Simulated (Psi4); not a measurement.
# C2H2BN (SMILES B[C]C#N): U-wB97M-V/def2-SVPD

What is the vertical electron affinity of C2H2BN at U-wB97M-V/def2-SVPD? 

The calculation is run with Psi4 1.11.

1 further run of the same task is left out (set aside as unsound or not needed).

## 1. The molecule

C2H2BN has 6 atoms, charge 0, and is taken as a triplet. SMILES: `B[C]C#N`. Geometry: relaxed at GFN2-xTB.

Bond lengths: B1–C2 1.467 Å, C2–C3 1.297 Å, C3–N4 1.187 Å, B1–H5 1.172 Å, B1–H6 1.173 Å. Angles: B1–C2–C3 179.7°, C2–C3–N4 179.9°, C2–B1–H5 120.4°, C2–B1–H6 120.3°, H5–B1–H6 119.3°.

## 2. A single-point energy at U-wB97M-V/def2-SVPD

File c2h2bn.json:

```json
{
  "schema_name": "qcschema_input",
  "schema_version": 1,
  "molecule": {
    "schema_name": "qcschema_molecule",
    "schema_version": 2,
    "symbols": ["B", "C", "C", "N", "H", "H"],
    "geometry": [-1.08457051, 1.88511519, -0.35551418, 0.28247626, -0.48562182, 0.08314795, 1.48910419, -2.58091235, 0.48382658, 2.58934053, -4.50157329, 0.84903505, -1.87604451, 2.36652292, -2.36752448, -1.40028706, 3.31646935, 1.30702907],
    "molecular_charge": 0,
    "molecular_multiplicity": 3,
    "fix_symmetry": "c1",
    "fix_com": true,
    "fix_orientation": true
  },
  "driver": "energy",
  "model": {
    "method": "wb97m-v",
    "basis": "def2-SVPD"
  },
  "keywords": {
    "reference": "uks",
    "puream": true,
    "e_convergence": 1e-09,
    "d_convergence": 1e-08,
    "scf_type": "pk",
    "dft_radial_points": 99,
    "dft_spherical_points": 590,
    "maxiter": 200
  }
}
```

The run is started by

```bash
$ psi4 --qcschema c2h2bn.json -n 1 --memory 1600MB
```

stdout:

```text
Psi4 1.11 release

   => Loading Basis Set <=

    Name: DEF2-SVPD
    Role: ORBITAL
    Keyword: BASIS

         ---------------------------------------------------------
                                   SCF
                              UKS Reference
                        1 Threads,   1525 MiB Core
         ---------------------------------------------------------

  ==> Geometry <==

    Molecular point group: c1
    Full point group: C1

    Geometry (in Bohr), charge = 0, multiplicity = 3:

       Center              X                  Y                   Z               Mass
    ------------   -----------------  -----------------  -----------------  -----------------
         B           -1.084570510000     1.885115190000    -0.355514180000    11.009305360000
         C            0.282476260000    -0.485621820000     0.083147950000    12.000000000000
         C            1.489104190000    -2.580912350000     0.483826580000    12.000000000000
         N            2.589340530000    -4.501573290000     0.849035050000    14.003074004430
         H           -1.876044510000     2.366522920000    -2.367524480000     1.007825032230
         H           -1.400287060000     3.316469350000     1.307029070000     1.007825032230

  Running in c1 symmetry.

  Rotational constants: A =      8.16385  B =      0.10439  C =      0.10307 [cm^-1]
  Rotational constants: A = 244745.98535  B =   3129.54914  C =   3090.04191 [MHz]
  Nuclear repulsion =   74.560409635284302

  Charge       = 0
  Multiplicity = 3
  Electrons    = 26
  Nalpha       = 14
  Nbeta        = 12

  ==> Algorithm <==

  SCF Algorithm Type is PK.
  DIIS enabled.
  MOM disabled.
  Fractional occupation disabled.
  Guess Type is SAD.
  Energy threshold   = 1.00e-09
  Density threshold  = 1.00e-08
  Integral threshold = 1.00e-12

  ==> Primary Basis <==

  Basis Set: DEF2-SVPD
    Blend: DEF2-SVPD
    Number of shells: 40
    Number of basis functions: 96
    Number of Cartesian functions: 104
    Spherical Harmonics?: true
    Max angular momentum: 2

  ==> DFT Potential <==

   => LibXC <=

    Version 7.1.2

   => Composite Functional: WB97M-V <=

    wB97M-V Hyb-GGA Exchange-Correlation Functional

    Deriv               =              1
    GGA                 =           TRUE
    Meta                =           TRUE

    Exchange Hybrid     =           TRUE
    MP2 Hybrid          =          FALSE

   => Exchange-Correlation Functionals <=

    1.0000   wB97M-V exchange-correlation functional

   => Exact (HF) Exchange <=

    0.8500            HF,LR [omega = 0.3000]
    0.1500               HF

   => LibXC Density Thresholds  <==

    XC_HYB_MGGA_XC_WB97M_V:  1.00E-13

   => VV10 Non-Local Parameters <=

    VV10 B              =     6.0000E+00
    VV10 C              =     1.0000E-02

   => Molecular Quadrature <=

    Radial Scheme          =       TREUTLER
    Pruning Scheme         =           NONE
    Nuclear Scheme         =       TREUTLER

    Blocking Scheme        =         OCTREE
    BS radius alpha        =              1
    Pruning alpha          =              1
    Radial Points          =             99
    Spherical Points       =            590
    Total Points           =         338501
    Total Blocks           =           2474
    Max Points             =            256
    Max Functions          =             95
    Weights Tolerance      =       1.00E-15

  ==> Integral Setup <==

  Using in-core PK algorithm.
   Calculation information:
      Number of atoms:                   6
      Number of AO shells:              40
      Number of primitives:             68
      Number of atomic orbitals:       104
      Number of basis functions:        96

      Integral cutoff                 1.00e-12
      Number of threads:                 1

  Performing in-core PK
  Using 32524488 doubles for integral storage.
  We computed 321944 shell quartets total.
  Whereas there are 336610 unique shell quartets.

  Computing range-separated integrals for PK
  We computed 321944 wK shell quartets total.
  Whereas there are 336610 wK unique shell quartets.

  ==> DiskJK: Disk-Based J/K Matrices <==

    J tasked:                  Yes
    K tasked:                  Yes
    wK tasked:                 Yes
    Omega:               3.000E-01
    Memory [MiB]:              648
    Schwarz Cutoff:          1E-12

  Cached 20.0% of DFT collocation blocks in 0.410 [GiB].

  Minimum eigenvalue in the overlap matrix is 4.6582721836E-05.
  Reciprocal condition number of the overlap matrix is 6.2052308977E-06.
    Using symmetric orthogonalization.

  ==> Pre-Iterations <==

  SCF Guess: Superposition of Atomic Densities via on-the-fly atomic UHF (no occupation information).

   -------------------------
    Irrep   Nso     Nmo
   -------------------------
     A         96      96
   -------------------------
    Total      96      96
   -------------------------

  ==> Iterations <==

                        Total Energy        Delta E     RMS |[F,P]|

   @UKS iter SAD:  -155.59982548309208   -1.55600e+02   0.00000e+00
   @UKS iter   1:  -156.63112114176874   -1.03130e+00   3.08740e-03 ADIIS/DIIS
   @UKS iter   2:  -156.66577165289476   -3.46505e-02   2.43030e-03 ADIIS/DIIS
   @UKS iter   3:  -156.68755452060756   -2.17829e-02   9.49708e-04 ADIIS/DIIS
   @UKS iter   4:  -156.69225058384120   -4.69606e-03   2.93236e-04 ADIIS/DIIS
   @UKS iter   5:  -156.69349137664798   -1.24079e-03   1.37089e-04 ADIIS/DIIS
   @UKS iter   6:  -156.69385478984196   -3.63413e-04   5.07962e-05 DIIS
   @UKS iter   7:  -156.69391088882614   -5.60990e-05   2.07522e-05 DIIS
   @UKS iter   8:  -156.69392084601992   -9.95719e-06   9.76481e-06 DIIS
   @UKS iter   9:  -156.69392415872045   -3.31270e-06   4.04626e-06 DIIS
   @UKS iter  10:  -156.69392485938761   -7.00667e-07   1.26450e-06 DIIS
   @UKS iter  11:  -156.69392492205841   -6.26708e-08   4.30101e-07 DIIS
   @UKS iter  12:  -156.69392492842229   -6.36388e-09   1.23441e-07 DIIS
   @UKS iter  13:  -156.69392492895020   -5.27905e-10   3.25393e-08 DIIS
   @UKS iter  14:  -156.69392492898575   -3.55556e-11   1.36523e-08 DIIS
   @UKS iter  15:  -156.69392492899320   -7.44649e-12   7.57663e-09 DIIS
  Energy and wave function converged.

  ==> Post-Iterations <==

   Electrons on quadrature grid:
      Nalpha   =   13.9999999362 ; deviation = -6.381e-08
      Nbeta    =   11.9999999613 ; deviation = -3.873e-08
      Ntotal   =   25.9999998975 ; deviation = -1.025e-07

   @Spin Contamination Metric:   5.266928905E-02
   @S^2 Expected:                2.000000000E+00
   @S^2 Observed:                2.052669289E+00
   @S   Expected:                1.000000000E+00
   @S   Observed:                1.000000000E+00

    Orbital Energies [Eh]
    ---------------------

    Alpha Occupied:

       1A    -14.577209     2A    -10.440117     3A    -10.429601
       4A     -6.955011     5A     -1.069905     6A     -0.908467
       7A     -0.715138     8A     -0.548625     9A     -0.547870
      10A     -0.538007    11A     -0.524696    12A     -0.489100
      13A     -0.397889    14A     -0.352276

    Alpha Virtual:

      15A      0.001717    16A      0.040330    17A      0.084422
      18A      0.133764    19A      0.135940    20A      0.143641
      21A      0.155259    22A      0.171346    23A      0.171663
      24A      0.188929    25A      0.189091    26A      0.213982
      27A      0.269930    28A      0.288074    29A      0.301090
      30A      0.301801    31A      0.309214    32A      0.311757
      33A      0.313817    34A      0.342386    35A      0.351318
      36A      0.370943    37A      0.383632    38A      0.387937
      39A      0.403358    40A      0.412691    41A      0.417658
      42A      0.424859    43A      0.441780    44A      0.540670
      45A      0.547478    46A      0.554995    47A      0.577523
      48A      0.590697    49A      0.603108    50A      0.651795
      51A      0.656425    52A      0.683278    53A      0.683762
      54A      0.715681    55A      0.768506    56A      0.789084
      57A      0.799481    58A      0.935978    59A      1.006337
      60A      1.026769    61A      1.046336    62A      1.086539
      63A      1.088674    64A      1.150113    65A      1.211195
      66A      1.232725    67A      1.240060    68A      1.261558
      69A      1.300415    70A      1.347937    71A      1.408780
      72A      1.514836    73A      1.553505    74A      1.614220
      75A      1.647406    76A      1.692630    77A      1.729183
      78A      1.741617    79A      1.755296    80A      1.911295
      81A      1.934943    82A      1.937248    83A      1.973129
      84A      2.076169    85A      2.300603    86A      2.333238
      87A      2.375368    88A      2.477680    89A      2.481838
      90A      2.667666    91A      2.725273    92A      2.757191
      93A      3.160121    94A      3.227227    95A      3.272400
      96A      3.816608

    Beta Occupied:

       1A    -14.559723     2A    -10.435907     3A    -10.421101
       4A     -6.954635     5A     -1.043648     6A     -0.865268
       7A     -0.694586     8A     -0.530836     9A     -0.506005
      10A     -0.496235    11A     -0.487408    12A     -0.460409

    Beta Virtual:

      13A     -0.104429    14A     -0.051604    15A      0.037722
      16A      0.039573    17A      0.085299    18A      0.137395
      19A      0.141883    20A      0.153828    21A      0.155290
      22A      0.169141    23A      0.177151    24A      0.216152
      25A      0.218537    26A      0.218984    27A      0.270286
      28A      0.290480    29A      0.302493    30A      0.310822
      31A      0.313154    32A      0.319291    33A      0.328929
      34A      0.349780    35A      0.355888    36A      0.377665
      37A      0.389198    38A      0.392800    39A      0.402772
      40A      0.417531    41A      0.419396    42A      0.425662
      43A      0.444864    44A      0.542122    45A      0.550973
      46A      0.554777    47A      0.581980    48A      0.596655
      49A      0.606579    50A      0.655872    51A      0.661693
      52A      0.686957    53A      0.688983    54A      0.725325
      55A      0.774341    56A      0.816287    57A      0.826045
      58A      0.961821    59A      1.015059    60A      1.035003
      61A      1.049882    62A      1.097537    63A      1.100152
      64A      1.160917    65A      1.220727    66A      1.242918
      67A      1.263364    68A      1.285981    69A      1.336671
      70A      1.383100    71A      1.418286    72A      1.539646
      73A      1.582009    74A      1.635482    75A      1.669244
      76A      1.718623    77A      1.752902    78A      1.764284
      79A      1.774144    80A      1.924053    81A      1.955066
      82A      1.967464    83A      2.033595    84A      2.113148
      85A      2.316180    86A      2.387791    87A      2.414862
      88A      2.536512    89A      2.540465    90A      2.698264
      91A      2.759342    92A      2.783413    93A      3.196600
      94A      3.266947    95A      3.315993    96A      3.852279

    Final Occupation by Irrep:
              A
    DOCC [    12 ]
    SOCC [     2 ]
    NA   [    14 ]
    NB   [    12 ]

  @UKS Final Energy:  -156.69392492899320

   => Energetics <=

    Nuclear Repulsion Energy =             74.5604096352843015
    One-Electron Energy =                -356.6950756300428225
    Two-Electron Energy =                 141.1247689246246750
    DFT Exchange-Correlation Energy =     -15.7898662393789166
    Empirical Dispersion Energy =           0.0000000000000000
    VV10 Nonlocal Energy =                  0.1058383805195463
    Total Energy =                       -156.6939249289931979

  UHF NO Occupations:
  HONO-2 :   12  A 1.9868190
  HONO-1 :   13  A 1.0000000
  HONO-0 :   14  A 1.0000000
  LUNO+0 :   15  A 0.0131810
  LUNO+1 :   16  A 0.0115152
  LUNO+2 :   17  A 0.0008881
  LUNO+3 :   18  A 0.0002957

Computation Completed

Properties will be evaluated at   0.000000,   0.000000,   0.000000 [a0]

Properties computed using the SCF density matrix

 Multipole Moments:

 ------------------------------------------------------------------------------------
     Multipole            Electronic (a.u.)      Nuclear  (a.u.)        Total (a.u.)
 ------------------------------------------------------------------------------------

 L = 1.  Multiply by 2.5417464519 to convert [e a0] to [Debye]
 Dipole X            :        -20.5084730           20.0556823           -0.4527907
 Dipole Y            :         35.5918448          -34.8016498            0.7901950
 Dipole Z            :         -6.6571982            6.5070262           -0.1501720
 Magnitude           :                                                    0.9230272

 ------------------------------------------------------------------------------------

	total time  =        201 seconds =       3.35 minutes

    Psi4 run time: 0:03:21.37
```

The result, in JSON:

```text
{
 "driver": "energy",
 "model": {
  "method": "wb97m-v",
  "basis": "def2-SVPD"
 },
 "success": true,
 "return_result": -156.6939249289932,
 "properties": {
  "calcinfo_nbasis": 96,
  "calcinfo_nmo": 96,
  "calcinfo_nalpha": 14,
  "calcinfo_nbeta": 12,
  "calcinfo_natom": 6,
  "nuclear_repulsion_energy": 74.5604096352843,
  "return_energy": -156.6939249289932,
  "scf_one_electron_energy": -356.6950756300428,
  "scf_two_electron_energy": 141.12476892462468,
  "scf_vv10_energy": 0.10583838051954635,
  "scf_xc_energy": -15.789866239378917,
  "scf_dipole_moment": [-0.45279072381407914, 0.7901949525377603, -0.15017202793015993],
  "scf_total_energy": -156.6939249289932,
  "scf_iterations": 15
 }
}
```

Wall time 3.4 min (1 thread of Intel Xeon Platinum 8375C at 2.90GHz (Ice Lake), shared host); peak memory 0.9 GiB.

(Continued in part 2 of 2.)
